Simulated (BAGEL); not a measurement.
**PBE0/cc-pVDZ (density fitting with qzvpp-jkfit) run of CH3BClNO (SMILES [H]/N=C(/Cl)OB)**

What is the energy change on altering one bond length of CH3BClNO at PBE0/cc-pVDZ (density fitting with qzvpp-jkfit)? 

The calculation is run with BAGEL 1.2.2.

2 further runs of the same task are left out: 2 set aside as unsound or not needed.

## Step 1: The system as given

CH3BClNO: 8 atoms, total charge 0, spin state singlet. SMILES: `[H]/N=C(/Cl)OB`. The shape is that of a PBE0-D4/def2-TZVP optimisation. This is one conformer, not always the lowest.

Bond lengths: B1–O2 1.360 Å, O2–C3 1.360 Å, C3–N4 1.245 Å, C3–Cl5 1.719 Å, B1–H6 1.190 Å, B1–H7 1.196 Å, N4–H8 1.018 Å. Angles: B1–O2–C3 123.0°, O2–C3–N4 128.9°, O2–C3–Cl5 110.0°, N4–C3–Cl5 121.1°, O2–B1–H6 115.9°, O2–B1–H7 119.8°, C3–N4–H8 111.8°, H6–B1–H7 124.3°.

## Step 2: The energy at PBE0/cc-pVDZ (density fitting with qzvpp-jkfit)

input.json reads:

```json
{ "bagel": [

{
  "title": "molecule",
  "basis": "cc-pvdz.json",
  "df_basis": "qzvpp-jkfit",
  "angstrom": true,
  "geometry": [
    { "atom": "B", "xyz": [   -0.778100,    1.060300,    0.318100 ] },
    { "atom": "O", "xyz": [    0.509700,    0.629600,    0.237600 ] },
    { "atom": "C", "xyz": [    0.859000,   -0.563700,   -0.314300 ] },
    { "atom": "N", "xyz": [    0.324100,   -1.679100,   -0.170300 ] },
    { "atom": "Cl", "xyz": [    2.271000,   -0.374900,   -1.276700 ] },
    { "atom": "H", "xyz": [   -0.944100,    2.100400,    0.873000 ] },
    { "atom": "H", "xyz": [   -1.656100,    0.401400,   -0.157000 ] },
    { "atom": "H", "xyz": [   -0.493400,   -1.631200,    0.433900 ] }
  ]
},
{
  "title": "ks",
  "xc_func": "pbe0"
},
{
  "title": "print",
  "file": "orbitals.molden",
  "orbitals": true
}

]}
```

The basis set cc-pVDZ is read from a file made from the Basis Set Exchange's data (not shown).

Run with:

```
$ BAGEL_NUM_THREADS=1 BAGEL input.json > input.out
```

Log:

```text
* using 1 threads per process

  ===============================================================
  ===============================================================

  *** Geometry ***

  { "atom" : "B", "xyz" : [     -1.470396,      2.003677,      0.601122 ] },
  { "atom" : "O", "xyz" : [      0.963193,      1.189772,      0.448999 ] },
  { "atom" : "C", "xyz" : [      1.623275,     -1.065239,     -0.593941 ] },
  { "atom" : "N", "xyz" : [      0.612460,     -3.173039,     -0.321820 ] },
  { "atom" : "Cl", "xyz" : [      4.291568,     -0.708458,     -2.412613 ] },
  { "atom" : "H", "xyz" : [     -1.784090,      3.969181,      1.649731 ] },
  { "atom" : "H", "xyz" : [     -3.129575,      0.758536,     -0.296687 ] },
  { "atom" : "H", "xyz" : [     -0.932391,     -3.082521,      0.819952 ] },

  Number of auxiliary basis functions:      486

  Since a DF basis is specified, we compute 2- and 3-index integrals:
    o Being stored without compression. Storage requirement is 0.031 GB

  Number of basis functions:       89
  Number of electrons      :       46

    * METHOD: MOLECULE                             0.22

  *** Kohn-Sham DFT ***

    * Removing 15244 points whose weight is below 1.00e-10
    * Grid points: 104004

  === Nuclear Repulsion ===
   201.6289761501

       - DIIS with orbital gradients will be used.

  === KS iteration (pbe0 / cc-pvdz.json) ===
      0       -621.39204467          0.10641502           0.35
      1       -579.25115984          0.16814312           0.35
      2       -594.85727764          0.14222078           0.35
      3       -644.47568457          0.08696000           0.36
      4       -644.35526237          0.09104732           0.38
      5       -653.87911801          0.03310750           0.55
      6       -654.41282982          0.01504390           0.34
      7       -654.54720001          0.00700999           0.33
      8       -654.57158258          0.00386328           0.32
      9       -654.58026363          0.00080314           0.34
     10       -654.58059636          0.00036457           0.31
     11       -654.58068299          0.00007291           0.31
     12       -654.58068973          0.00001004           0.31
     13       -654.58068982          0.00000288           0.31
     14       -654.58068983          0.00000195           0.31
     15       -654.58068983          0.00000058           0.31
     16       -654.58068983          0.00000030           0.31
     17       -654.58068983          0.00000006           0.32
     18       -654.58068983          0.00000004           0.32
     19       -654.58068983          0.00000001           0.32
    * SCF iteration converged.

    * Permanent dipole moment:
           (    0.555792,    -0.339623,    -0.335776) a.u.

    * METHOD: KS                                   7.34

    * METHOD: PRINT                                0.02

  ===============================================================
```

Run time: 8.1 s. Hardware: 1 thread of Arm Neoverse V2, shared host; peak memory 0.44 GiB.

## Step 3: The distorted shape

calc.json reads:

```json
{ "bagel" : [

{
  "title" : "molecule",
  "basis" : "cc-pvdz.json",
  "df_basis" : "qzvpp-jkfit",
  "angstrom" : "true",
  "geometry" : [
    { "atom" : "B", "xyz" : [      -0.830493,       1.239287,       0.400881 ] },
    { "atom" : "O", "xyz" : [       0.457307,       0.808587,       0.320381 ] },
    { "atom" : "C", "xyz" : [       0.859000,      -0.563700,      -0.314300 ] },
    { "atom" : "N", "xyz" : [       0.324100,      -1.679100,      -0.170300 ] },
    { "atom" : "Cl", "xyz" : [       2.271000,      -0.374900,      -1.276700 ] },
    { "atom" : "H", "xyz" : [      -0.996493,       2.279387,       0.955781 ] },
    { "atom" : "H", "xyz" : [      -1.708493,       0.580387,      -0.074219 ] },
    { "atom" : "H", "xyz" : [      -0.493400,      -1.631200,       0.433900 ] }
  ]
},

{
  "title" : "ks",
  "xc_func" : "pbe0",
  "charge" : 0
},

{
  "title" : "print",
  "file" : "orbitals.molden",
  "orbitals" : "true"
}

]}
```

The basis set cc-pVDZ is read from a file made from the Basis Set Exchange's data (not shown).

Run with:

```
$ BAGEL_NUM_THREADS=1 BAGEL calc.json > calc.out
```

Log:

```text
* using 1 threads per process

  ===============================================================
  ===============================================================

  *** Geometry ***

  { "atom" : "B", "xyz" : [     -1.569404,      2.341913,      0.757555 ] },
  { "atom" : "O", "xyz" : [      0.864185,      1.528008,      0.605432 ] },
  { "atom" : "C", "xyz" : [      1.623275,     -1.065239,     -0.593941 ] },
  { "atom" : "N", "xyz" : [      0.612460,     -3.173039,     -0.321820 ] },
  { "atom" : "Cl", "xyz" : [      4.291568,     -0.708458,     -2.412613 ] },
  { "atom" : "H", "xyz" : [     -1.883099,      4.307417,      1.806164 ] },
  { "atom" : "H", "xyz" : [     -3.228584,      1.096772,     -0.140254 ] },
  { "atom" : "H", "xyz" : [     -0.932391,     -3.082521,      0.819952 ] },

  Number of auxiliary basis functions:      486

  Since a DF basis is specified, we compute 2- and 3-index integrals:
    o Being stored without compression. Storage requirement is 0.031 GB

  Number of basis functions:       89
  Number of electrons      :       46

    * METHOD: MOLECULE                             0.22

  *** Kohn-Sham DFT ***

    * Removing 14819 points whose weight is below 1.00e-10
    * Grid points: 104429

  === Nuclear Repulsion ===
   194.7416325598

       - DIIS with orbital gradients will be used.

  === KS iteration (pbe0 / cc-pvdz.json) ===
      0       -622.79853586          0.09990673           0.34
      1       -577.82330643          0.17047296           0.38
      2       -592.35619045          0.14949085           0.34
      3       -638.21271259          0.11822457           0.33
      4       -649.45871727          0.08276757           0.40
      5       -653.66730146          0.03643265           0.33
      6       -654.20045182          0.02121460           0.32
      7       -654.47896670          0.01087913           0.33
      8       -654.56023872          0.00215938           0.34
      9       -654.56166951          0.00160784           0.33
     10       -654.56359134          0.00012134           0.32
     11       -654.56359888          0.00005867           0.32
     12       -654.56360021          0.00003825           0.35
     13       -654.56360113          0.00001377           0.34
     14       -654.56360124          0.00000549           0.33
     15       -654.56360126          0.00000077           0.35
     16       -654.56360126          0.00000043           0.33
     17       -654.56360126          0.00000016           0.34
     18       -654.56360126          0.00000012           0.33
     19       -654.56360126          0.00000002           0.33
     20       -654.56360126          0.00000001           0.38
    * SCF iteration converged.

    * Permanent dipole moment:
           (    0.381223,     0.009749,    -0.179503) a.u.

    * METHOD: KS                                   7.71

    * METHOD: PRINT                                0.02

  ===============================================================
```

It took 8.4 s on 1 thread of Arm Neoverse V2, shared host; peak memory 0.44 GiB.

## Step 4: Outcome

Level: PBE0/cc-pVDZ (density fitting with qzvpp-jkfit).

| quantity | value |
| --- | --- |
| first shape: total energy | -654.58069 Eh |
| first shape: dipole moment | 1.86 D |
| first shape: HOMO energy | -8.59 eV |
| first shape: LUMO energy | -1.39 eV |
| first shape: HOMO–LUMO gap | 7.19 eV |
| distorted shape: total energy | -654.56360 Eh |
| distorted shape: dipole moment | 1.07 D |
| distorted shape: HOMO energy | -8.70 eV |
| distorted shape: LUMO energy | -1.01 eV |
| distorted shape: HOMO–LUMO gap | 7.68 eV |
| energy change with the O2–C3 bond stretched from 1.360 to 1.564 Å | 0.465 eV |

What this shows: With the O2–C3 bond stretched from 1.360 to 1.564 Å the energy rises by 0.47 eV (10.7 kcal/mol). The first shape isn't relaxed at this level, so the change isn't measured from a minimum.
